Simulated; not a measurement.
# GaP (buck sheet): nanoribbons

Aim: for GaP (buck sheet), find how edge energy and gap follow a ribbon's edge and width.

Computed with an electronic-structure code (DFT PBE, scalar-relativistic, plane waves, PAW, unless a step's input says otherwise).

3 further runs of the same task are left out: 3 set aside as unsound or not needed. Runs told in other sessions of the task aren't counted.

## Step 1: Starting point

The structure is trigonal, space group P3m1 (No. 156). Conventional cell: a = 3.897 Å, b = 3.897 Å, c = 24.747 Å, α = 90.00°, β = 90.00°, γ = 120.00°. Ga (site symmetry 3m) has 3 P at 2.28 Å in its first shell of neighbours. P (site symmetry 3m) has 3 Ga at 2.28 Å in its first shell of neighbours.

Structure file:

```cif
data_structure
_symmetry_space_group_name_H-M 'P3m1'
_symmetry_Int_Tables_number 156
_cell_length_a 3.8974
_cell_length_b 3.8974
_cell_length_c 24.7471
_cell_angle_alpha 90.000
_cell_angle_beta 90.000
_cell_angle_gamma 120.000
_cell_volume 325.54
loop_
_atom_site_label
_atom_site_type_symbol
_atom_site_symmetry_multiplicity
_atom_site_Wyckoff_symbol
_atom_site_fract_x
_atom_site_fract_y
_atom_site_fract_z
_atom_site_occupancy
Ga1 Ga 1 b 0.33333 0.66667 0.36552 1
P1 P 1 c 0.66667 0.33333 0.38098 1
```

This sheet was relaxed beforehand with the same method; its gap on the mesh is 1.64 eV.

## Step 2: The armchair ribbon, N = 5 with H caps

The ribbon is cut from the relaxed sheet, periodic along c; N counts formula units a period. The edge energy is the mean of both edges over the sheet, -2269.3451 eV an atom. Each H cap counts from half an H2 molecule (-15.872 eV in a separate run).

The cell holds 5 Ga, 5 P, 4 H: a = 19.500 Å, b = 9.700 Å, c = 6.750 Å, α = 90.00°, β = 90.00°, γ = 90.00°.

## Step 3: Relaxing it

Pressure and volume refer to the whole cell with its vacuum; only the period along c may change.

The input, input.yaml:

```yaml
crystal:
  lattice:
    - [19.5, 0.0, 0.0]
    - [0.0, 9.7, 0.0]
    - [0.0, 0.0, 6.75045588]
  atoms:
    - { symbol: Ga, position: [0.5999327569, 0.4802769348, 0.3333333333] }
    - { symbol: Ga, position: [0.6998655138, 0.4802769348, 0.8333333333] }
    - { symbol: Ga, position: [0.4000672431, 0.4802769348, 0.3333333333] }
    - { symbol: Ga, position: [0.5, 0.4802769348, 0.8333333333] }
    - { symbol: Ga, position: [0.3001344862, 0.4802769348, 0.8333333333] }
    - { symbol: P, position: [0.6998655138, 0.5197230652, 0.1666666667] }
    - { symbol: P, position: [0.5, 0.5197230652, 0.1666666667] }
    - { symbol: P, position: [0.5999327569, 0.5197230652, 0.6666666667] }
    - { symbol: P, position: [0.3001344862, 0.5197230652, 0.1666666667] }
    - { symbol: P, position: [0.4000672431, 0.5197230652, 0.6666666667] }
    - { symbol: H, position: [0.7686049313, 0.5074102203, 0.7186905481] }
    - { symbol: H, position: [0.2313950687, 0.5074102203, 0.7186905481] }
    - { symbol: H, position: [0.7620374711, 0.4951821318, 0.2703563195] }
    - { symbol: H, position: [0.2379625289, 0.4951821318, 0.2703563195] }
basis:
  ecutwfc: 420
kpoints:
  mp_grid: { grid: [1, 1, 5] }
hamiltonian:
  xc: pbe
scf:
  occupations: { method: gaussian, width: 0.05 }
output:
  forces: true
  stress: true
  eigenvalues: true
  populations: true
  write_density: true
  write_potential: true
  elf: true
  volumetric_format: npy
relax:
  adjacent_minimum: "off"
  f_tol: 0.02
  max_steps: 45
  cell: { fix: [a, b, alpha, beta, gamma], stress_tol: 0.03 }
```

Run with:

```bash
dft run input.yaml --threads 4 --pin off --max-ram 11264MiB --backend cpu --events-out ev --progress --plain --runs-dir out
```

The program printed, shortened:

```text
Warning: RAYON_NUM_THREADS=4 ignored (pool sized by the plan → 4); use --threads N
[...]
Pseudopotentials: kind: paw
Pseudopotential: Ga, paw, valence charge 13, recommended cutoff 420 eV (normal), Ga.paw
Pseudopotential: P, paw, valence charge 5, recommended cutoff 420 eV (normal), P.paw
Pseudopotential: H, paw, valence charge 1, recommended cutoff 420 eV (normal), H.paw
Functional definition: PBE
[...]
Crystal: 14 atoms, lattice volume = 1276.849 Å³
Basis set: ecut = 420 eV, 24955 PW (Γ), exchange–correlation on 270×144×96 points (8 copies of the dense FFT grid, shifted against one another)
Bands: 61, of which v1, the nominal top of the filled ones, is band 47 counted from 1 (46 counted from 0)
Symmetry: 2 space group operations
[...]
relax step  13: F+E_penalty+E_count = -22756.36379125 eV  Δ(F+E_penalty+E_count) = +1.814e-3 eV  max|allowed force component| = 1.657e-1 eV/Å  Δτ_max = 0.0864 Å  P = +0.022 GPa  Ω = 1252.945 Å³  energy of the carried Pulay correction = +1.820e-3 eV  fix = [a, b, alpha, beta, gamma]  (6 [...]
relax step  15: F+E_penalty+E_count = -22756.39545911 eV  Δ(F+E_penalty+E_count) = -1.043e-2 eV  max|allowed force component| = 2.249e-2 eV/Å  Δτ_max = 0.1000 Å  P = -0.013 GPa  Ω = 1248.116 Å³  energy of the carried Pulay correction = +2.192e-3 eV  fix = [a, b, alpha, beta, gamma]  [...]
relax step  16: F+E_penalty+E_count = -22756.40430650 eV  Δ(F+E_penalty+E_count) = -8.847e-3 eV  max|allowed force component| = 1.156e-1 eV/Å  Δτ_max = 0.1465 Å  P = -0.041 GPa  Ω = 1245.450 Å³  energy of the carried Pulay correction = +2.398e-3 eV  fix = [a, b, alpha, beta, gamma]  [...]
```

## Step 4: The output, continued: armchair ribbon, 5 formula units a period, edges capped with H

Output, continued:

```text
relax step  17: F+E_penalty+E_count = -22756.40698003 eV  Δ(F+E_penalty+E_count) = -2.674e-3 eV  max|allowed force component| = 1.574e-1 eV/Å  Δτ_max = 0.1675 Å  P = -0.059 GPa  Ω = 1243.283 Å³  energy of the carried Pulay correction = +2.566e-3 eV  fix = [a, b, alpha, beta, gamma]  reactions: a -0.056, b -0.092 GPa; alpha -0.026 GPa/rad  (7 SCF iters, dr2 threshold 8.35e-7 eV, accepted)
relax step  18: F+E_penalty+E_count = -22756.41221243 eV  Δ(F+E_penalty+E_count) = -5.232e-3 eV  max|allowed force component| = 6.209e-2 eV/Å  Δτ_max = 0.0471 Å  P = -0.008 GPa  Ω = 1242.912 Å³  energy of the carried Pulay correction = +2.594e-3 eV  fix = [a, b, alpha, beta, gamma]  reactions: a -0.012, b -0.025 GPa; alpha -0.003 GPa/rad  (6 SCF iters, dr2 threshold 1.40e-6 eV, accepted)
relax step  19: F+E_penalty+E_count = -22756.41412036 eV  Δ(F+E_penalty+E_count) = -1.908e-3 eV  max|allowed force component| = 1.600e-2 eV/Å  Δτ_max = 0.0358 Å  P = +0.001 GPa  Ω = 1242.428 Å³  energy of the carried Pulay correction = +2.632e-3 eV  fix = [a, b, alpha, beta, gamma]  reactions: a -0.002, b +0.000 GPa; alpha +0.004 GPa/rad  (6 SCF iters, dr2 threshold 2.41e-7 eV, accepted)
relax step  20: F+E_penalty+E_count = -22756.41475314 eV  Δ(F+E_penalty+E_count) = -6.328e-4 eV  max|allowed force component| = 6.072e-2 eV/Å  Δτ_max = 0.0970 Å  P = -0.021 GPa  Ω = 1241.388 Å³  energy of the carried Pulay correction = +2.712e-3 eV  fix = [a, b, alpha, beta, gamma]  reactions: a -0.011, b -0.032 GPa; alpha -0.004 GPa/rad  (11 SCF iters, accepted)
relax step  21: F+E_penalty+E_count = -22756.41514963 eV  Δ(F+E_penalty+E_count) = -3.965e-4 eV  max|allowed force component| = 7.257e-3 eV/Å  Δτ_max = 0.0088 Å  P = -0.004 GPa  Ω = 1241.450 Å³  energy of the carried Pulay correction = +2.708e-3 eV  fix = [a, b, alpha, beta, gamma]  reactions: a +0.001, b -0.005 GPa; alpha +0.002 GPa/rad  (5 SCF iters, dr2 threshold 2.30e-7 eV, accepted)
Basis set: ecut = 420 eV, 24233 PW (Γ), exchange–correlation on 270×144×90 points (8 copies of the dense FFT grid, shifted against one another)
Initial wavefunctions: pseudopotential atomic-orbital guess (no wavefunctions were taken with the density)
iter 1 solved again at ethr=6.11e-7 eV; its pass at ethr=3.10e-3 eV (dr2=5.74e-4 eV) is discarded
SCF iter   1: F=—  HF=-22756.412776 eV  |F-HF|=—  |Δ(HF+E_count)|=         —  Δρ=2.31e-5  dr2=1.09e-6  ethr=6.11e-7  ⟨swp⟩=4.0  Hψ=1528  notcnv=0
eigensolver tolerance schedule: the retry pair's looser diagonalisation over-reported the residual by 526.41 of it (diagonalisation noise at 0.12 of the residual, at the tolerance the schedule requests for it); recorded, not acted on — ethr = c·dr2/N_el stays at c = 1.0e-1
preconditioner: auto → Resta (q_TF=auto, 1.775 Å⁻¹)  ε∞=1.6  [insulator: Δε(μ)=2.361 eV  Ē_g=13.382 eV  σ=0.050 eV  W_gap=1.00  n_scr=120 (ndim 8)  ℏωp=10.2 eV  f_vac=0.706  D(μ)=0.00/eV (n_scr^D=0)  ε∞_Penn≈1.6  vacuum switching on, ρ_ref=1.3e-2 e/Å³]
SCF iter   2: F=—  HF=-22756.412860 eV  |F-HF|=—  |Δ(HF+E_count)|=   8.42e-5  Δρ=1.47e-5  dr2=7.27e-7  ethr=1.16e-9  ⟨swp⟩=2.7  Hψ=338  notcnv=0
SCF iter   3: F=—  HF=-22756.412861 eV  |F-HF|=—  |Δ(HF+E_count)|=   1.10e-6  Δρ=3.92e-6  dr2=6.28e-8  ethr=7.73e-10  ⟨swp⟩=2.0  Hψ=318  notcnv=0
SCF iter   4: F=—  HF=-22756.412861 eV  |F-HF|=—  |Δ(HF+E_count)|=   8.76e-8  Δρ=6.06e-7  dr2=1.58e-8  ethr=6.68e-11  ⟨swp⟩=2.0  Hψ=324  notcnv=0
SCF iter   5: F=—  HF=-22756.412861 eV  |F-HF|=—  |Δ(HF+E_count)|=   2.51e-9  Δρ=2.94e-7  dr2=8.20e-10  ethr=1.68e-11  ⟨swp⟩=2.0  Hψ=222  notcnv=0
SCF iter   6: F=—  HF=-22756.412861 eV  |F-HF|=—  |Δ(HF+E_count)|=  5.46e-10  Δρ=1.20e-7  dr2=1.23e-10  ethr=1.00e-12  ⟨swp⟩=2.3  Hψ=231  notcnv=0
SCF iter   7: F=-22756.412861 eV  HF=-22756.412861 eV  |F-HF|=0.00e0  |Δ(HF+E_count)|=  1.09e-10  Δρ=4.01e-8  dr2=1.26e-11  ethr=1.00e-12  ⟨swp⟩=11.7  Hψ=1023  notcnv=0
SCF 22 converged in 7 iterations: F = -22756.412861 eV  dr2 = 1.26e-11
relax step  22: F+E_penalty+E_count = -22756.41286095 eV  Δ(F+E_penalty+E_count) = +2.289e-3 eV  max|allowed force component| = 7.237e-3 eV/Å  Δτ_max = 0.0000 Å  P = -0.006 GPa  Ω = 1241.450 Å³  fix = [a, b, alpha, beta, gamma]  reactions: a +0.000, b -0.007 GPa; alpha +0.002 GPa/rad  stress off target by 1.16e-2 GPa on what of the cell is left free  SCF on the basis re-selected at this cell (its energy is not comparable with the rows above)  (7 SCF iters)
basis re-selected at this cell: Δ(F+E_penalty+E_count) = +2.289e-3 eV, ΔP = -0.001 GPa vs the last step (what re-selecting the basis moved, of the pressure what is left beyond the Pulay correction that the steps carried, after the strain that the cell walked since its last selection, with what the two solves' SCF thresholds leave and, on support functions, any second-order correction that the steps lacked; it is no measure of the basis error at this ecutwfc). The dense FFT grid was sized anew with the basis: this SCF ran on 135×72×45 points, the steps before it on 135×72×48, so part of this shift can come from that change (see relax.cell in the input reference). This SCF's stress stands 1.16e-2 GPa from its target on what of the cell is left free (relax.cell.stress_tol is 3.00e-2 GPa) and its largest allowed force component is 7.24e-3 eV/Å (relax.f_tol is 2.00e-2 eV/Å): within both
WARN: The output density's exchange-correlation potential varies sharply where the density is thin. Do not read a vacuum level from v_tot or v_xc, or from such a field of the output density. On a cell that repeats whose density bears no net charge and no dipole along the vacuum's axis use v_es (v_loc + v_h of the components); under efield.dipole_correction with no amplitude use v_es + v_field, which holds any external_charges[].barrier, or the levels of the report's work_function block, which leave it out; under a non-zero efield.amplitude the vacuum is tilted and has no level; on a cell that repeats and bears such a dipole with no correction it is tilted too, and efield.dipole_correction with no amplitude gives each side of its ramp a level where efield: is served; in a cell that repeats whose density bears a net charge (total_charge, or a fill off its count) it is curved and has none; of a slab under crystal.periodic whose density bears no net charge use v_es, which has a level on each side, short of where the two are joined; of another it falls or rises all the way out and has none; of a slab beside external_charges read slab_vacuum_level instead, which it has where they leave it neutral. The grid or the basis barely resolves most such structure, and the values can differ between equally converged runs; as a rule a tighter scf.convergence.dr2_threshold does not remove it. Where the density itself ripples (under the LDA too) a higher basis.ecutwfc lessens it. The files hold the spikes' plane waves up to the density's cutoff. Files: v_tot_of_output_density and the like, and their columns of v_z.tsv (output.write_potential); v_xc_of_output_density and the like, and their columns of v_comp_z.tsv (output.write_potential_components). Measured: with its Gaussian average of σ = 0.25 Å subtracted twice, the exchange-correlation potential is over 0.1 eV at 7719 of the grid points where the equally averaged density (valence and model cores) is under 1e-3 e/Å³, and 1.25 eV at the most among them, at an averaged density of 1.3e-4 e/Å³. The input density's (outcome.potential() and, of a run that writes arrays, v_tot and v_xc) is over 0.1 eV, so measured, at 7713 points of its own thin density, 1.25 eV at the most. See output.write_potential in the manual, Limitations
SCF converged after 7 iterations
Free energy (F): -22756.412861 eV
Harris-Foulkes:  -22756.412861 eV  (|F-HF|=0.00e0)
Internal energy: -22756.412861 eV  (E = F + TS)
E sigma→0 (E₀):  -22756.412861 eV
Fermi energy:    -2.467218 eV
--- Per-component energies (eV) ---
  E_band       = -1211.048733
  E_kinetic    = 970.685204
  E_local      = -32939.491219  (includes V_loc(G=0)·N_el)
  E_nonlocal   = 2294.887114
  E_hartree    = 15588.346017
  E_xc         = -681.691299
  E_vxc        = -629.344513  (∫ρ·V_xc dr)
  E_paw        = -12786.210779  (= ΣΔE_a)
  E_vpaw       = -2084.472153  (= ΣTr[D̂ρ^β])
  E_aug_tail   = -0.005290  (compensation charges beyond the density's cutoff)
  E_ewald      = 4797.067391
  E_smearing   = -0.000000  (= −TS)
  E_closure    = -0.000000  (closes the sum)
  Σ components = -22756.412861   (vs F -22756.412861, Δ=0.00e0)
--- Forces (eV/Å), atoms counted from 1 ---
  atom   1  Ga    -0.00526659     0.00213980     0.00620834
  atom   2  Ga     0.00287422    -0.00684859    -0.00347421
  atom   3  Ga     0.00526659     0.00213980     0.00620834
  atom   4  Ga     0.00000000     0.00472275    -0.00723665
  atom   5  Ga    -0.00287422    -0.00684859    -0.00347421
  atom   6  P      0.00496266    -0.00099008    -0.00162663
  atom   7  P      0.00000000    -0.00127785    -0.00701841
  atom   8  P     -0.00102366    -0.00219236     0.00331589
  atom   9  P     -0.00496266    -0.00099008    -0.00162663
  atom  10  P      0.00102366    -0.00219236     0.00331589
  atom  11  H     -0.00313799     0.00549202     0.00513905
  atom  12  H      0.00313799     0.00549202     0.00513905
  atom  13  H     -0.00073204     0.00067854    -0.00243521
  atom  14  H      0.00073204     0.00067854    -0.00243521
  max |Σ_I F_I| component: 3.56e-6 eV/Å
--- Stress (GPa, compression-positive) ---
        0.000457       0.000000       0.000000
        0.000000      -0.006584      -0.001915
        0.000000      -0.001915      -0.011593
  P = ⅓ Tr σ = -0.0059 GPa (-0.059 kbar)
--- Band table (eV) ---
  k-point 0: bands = ["-17.6907", "-17.6451", "-17.6363", "-17.5997", "-17.5901", "-17.5671", "-17.5602", "-17.5537", "-17.5404", "-17.5322", "-17.5294", "-17.5154", "-17.5137", "-17.5040", "-17.4983", "-17.4897", "-17.4877", "-17.4810", "-17.4502", "-17.4480", "-17.4470", "-17.4123", "-17.4112", "-17.3872", "-17.3864", "-14.0430", "-13.6678", "-13.0596", "-12.4415", "-12.2900", "-9.2174", "-9.2078", "-8.8382", "-7.9530", "-7.1435", "-6.9706", "-6.4287", "-5.9235", "-5.9051", "-5.4116", "-5.1216", "-4.4791", "-4.2277", "-4.1457", "-3.8617", "-3.6731", "-3.6478", "-1.2866", "-0.7248", "-0.6483", "-0.2782", "0.0999", "0.1435", "0.2223", "0.9217", "1.0853", "1.1124", "1.4810", "1.6732", "1.8042", "2.0006"]
  k-point 1: bands = ["-17.6859", "-17.6439", "-17.6415", "-17.6029", "-17.5986", "-17.5641", "-17.5567", "-17.5524", "-17.5394", "-17.5308", "-17.5302", "-17.5158", "-17.5141", "-17.5053", "-17.4967", "-17.4933", "-17.4833", "-17.4810", "-17.4511", "-17.4474", "-17.4452", "-17.4108", "-17.4097", "-17.3879", "-17.3870", "-13.9458", "-13.6024", "-13.0641", "-12.5543", "-12.5311", "-9.1578", "-9.0217", "-8.7911", "-8.1323", "-7.1119", "-6.7801", "-6.5569", "-5.7389", "-5.6402", "-5.2798", "-5.0610", "-4.5675", "-4.3832", "-4.1027", "-3.9974", "-3.8730", "-3.7640", "-1.2088", "-0.7335", "-0.5640", "-0.2111", "-0.0217", "0.0943", "0.3913", "0.4038", "0.9913", "1.1774", "1.2769", "1.6813", "1.8498", "1.9411"]
  k-point 2: bands = ["-17.6741", "-17.6535", "-17.6408", "-17.6108", "-17.6076", "-17.5588", "-17.5537", "-17.5507", "-17.5381", "-17.5323", "-17.5287", "-17.5162", "-17.5145", "-17.5081", "-17.4945", "-17.4938", "-17.4809", "-17.4805", "-17.4526", "-17.4464", "-17.4432", "-17.4079", "-17.4065", "-17.3909", "-17.3869", "-13.6832", "-13.4581", "-13.1972", "-12.8533", "-12.7726", "-9.1629", "-8.9901", "-8.4851", "-8.1040", "-7.3540", "-6.4946", "-6.4897", "-5.3484", "-5.2297", "-5.0397", "-4.8935", "-4.7425", "-4.5512", "-4.5259", "-4.3061", "-3.9843", "-3.9731", "-1.0166", "-0.7180", "-0.5746", "-0.3773", "-0.3316", "0.2842", "0.3396", "0.4255", "0.7359", "1.0602", "1.1330", "1.5042", "1.8796", "2.2160"]
--- Relaxed structure (21 steps of the walk, 20 accepted, 1 SCFs on fresh bases) ---
  F+E_penalty+E_count = -22756.41286095 eV   max|allowed force component| = 7.237e-3 eV/Å   (the final SCF, on the basis selected at the relaxed cell)
  cell:  # Å, volume = 1241.4498 Å³
    - [19.5, -2.462006769975702e-111, -2.6888986329003566e-80]
    - [-1.2246905471161184e-111, 9.7, -4.231977450421953e-96]
    - [-9.308354660095473e-81, -2.9451316561060088e-96, 6.563308329029712]
  atoms:
    - { symbol: Ga, position: [0.5927971407936451, 0.5743493896272408, 0.32864634615201854] }
    - { symbol: Ga, position: [0.663060493511245, 0.45032113672938756, 0.8389853123817681] }
    - { symbol: Ga, position: [0.40720285920635496, 0.5743493896272408, 0.32864634615201854] }
    - { symbol: Ga, position: [0.5, 0.6167670544112798, 0.8314986368361151] }
    - { symbol: Ga, position: [0.33693950648875515, 0.45032113672938756, 0.8389853123817681] }
    - { symbol: P, position: [0.6937121518251319, 0.5097954099609019, 0.1657055164439864] }
    - { symbol: P, position: [0.5, 0.6763641488162441, 0.17194577624459223] }
    - { symbol: P, position: [0.6049625557056495, 0.6230348193887988, 0.6713440405676867] }
    - { symbol: P, position: [0.3062878481748679, 0.5097954099609019, 0.1657055164439864] }
    - { symbol: P, position: [0.3950374442943505, 0.6230348193887988, 0.6713440405676867] }
    - { symbol: H, position: [0.6930736742774206, 0.3219581137665502, 0.7256486048908509] }
    - { symbol: H, position: [0.30692632572257933, 0.3219581137665502, 0.7256486048908509] }
    - { symbol: H, position: [0.700314963652265, 0.37656788101335864, 0.2569948406233361] }
    - { symbol: H, position: [0.2996850363477351, 0.37656788101335864, 0.25699484062333616] }
--- Löwdin populations: 14 sites ---
  site symbol       q [e]
     0     Ga     12.7990
     1     Ga     12.7199
     2     Ga     12.7990
     3     Ga     12.8227
     4     Ga     12.7199
     5      P      5.0676
     6      P      5.1189
     7      P      5.1323
     8      P      5.0676
     9      P      5.1323
    10      H      1.0741
    11      H      1.0741
    12      H      0.9521
    13      H      0.9521
  spilling = 0.006049 (of n_electrons = 94.000000)
```

Wall time 3.2 min (4 threads of Arm Neoverse V2, shared host); peak memory 1.5 GiB.

Step by step:

```tsv
step	energy from step 1 (eV/cell)	largest force component (eV/Å)	pressure (GPa)	volume (Å³)
1	0.0000	0.3931	-0.13	1276.85
2	-0.2369	0.4537	-0.09	1276.94
3	-0.3660	0.5783	-0.03	1275.35
4	-0.5124	0.2672	-0.01	1270.82
5	-0.5806	0.3338	-0.12	1266.96
6	-0.6483	0.1296	-0.05	1264.06
7	-0.6882	0.1609	-0.07	1260.97
8	-0.7160	0.2821	0.01	1257.50
9	-0.7492	0.2576	-0.13	1255.01
10	-0.7808	0.1879	-0.07	1253.39
11	-0.8121	0.1083	0.00	1253.19
12	-0.8213	0.2163	-0.13	1251.74
13x	-0.8195	0.1657	0.02	1252.94
14	-0.8407	0.0449	-0.04	1250.65
15	-0.8512	0.0225	-0.01	1248.12
16	-0.8600	0.1156	-0.04	1245.45
17	-0.8627	0.1574	-0.06	1243.28
18	-0.8679	0.0621	-0.01	1242.91
19	-0.8698	0.0160	0.00	1242.43
20	-0.8705	0.0607	-0.02	1241.39
21	-0.8709	0.0073	0.00	1241.45
22	-0.8686	0.0072	-0.01	1241.45
```

Step 1 is the start. Step 22 repeats the geometry before on a plane-wave basis chosen anew for that cell, so the energy can jump there without any move; the table keeps such jumps. 1 step was tried and not accepted (13; marked x where the table lists them).

| input's cell | before | after | change |
| --- | --- | --- | --- |
| a (Å) | 19.500 | 19.500 | +0.0 % |
| b (Å) | 9.700 | 9.700 | +0.0 % |
| c (Å) | 6.750 | 6.563 | -2.8 % |
| volume (Å³/atom) | 91.20 | 88.67 | -2.8 % |

The largest move, 2.33 Å, apart from the change of the cell, is shared by several atoms, H11 among them.

Site by site:

```tsv
atom	Löwdin electrons
Ga1	12.80
Ga2	12.72
Ga3	12.80
Ga4	12.82
Ga5	12.72
P6	5.07
P7	5.12
P8	5.13
P9	5.07
P10	5.13
H11	1.07
H12	1.07
H13	0.95
H14	0.95
```

The Löwdin counts miss 0.57 of the 94 electrons, which the atomic orbitals do not span, so they are no charges.

Density in a lattice plane of the grid's cell (edges 19.50 and 6.56 Å, at 0.617 of the third edge), which holds Ga and P.

Ten even steps from ' ' (0.00 e/Å³) to '@' (43.44 e/Å³):
```
                        @@                      
                                                
                                                
                    ..      ..                  
                                                
                                                
```
Columns run along the first of these edges and rows up along the second, over one cell in 24 and 6 even steps from the bottom left corner. Atoms in the plane (fractional): Ga at (0.50, 0.83), P at (0.60, 0.67), P at (0.40, 0.67).

ELF in the same plane.

Ten even steps from '0' (0.00) to '9' (0.92):
```
000000004763136740000000
000000028117271182000000
000000002772027720000000
000015875204640257851000
000027998338483389972000
000013651005650015631000
```
Columns run along the first of these edges and rows up along the second, over one cell in 24 and 6 even steps from the bottom left corner. Atoms in the plane (fractional): Ga at (0.50, 0.83), P at (0.60, 0.67), P at (0.40, 0.67).

Both are smooth fields of the valence electrons: close to the nuclei they are not physical.

The highest ELF values outside the cores: 1.00 beside H, off the lines to its neighbours, 1.0 Å from H; 1.00 at H; 0.96 beside P, off the lines to its neighbours, 1.0 Å from P.

(Part 1 of 4 ends here.)
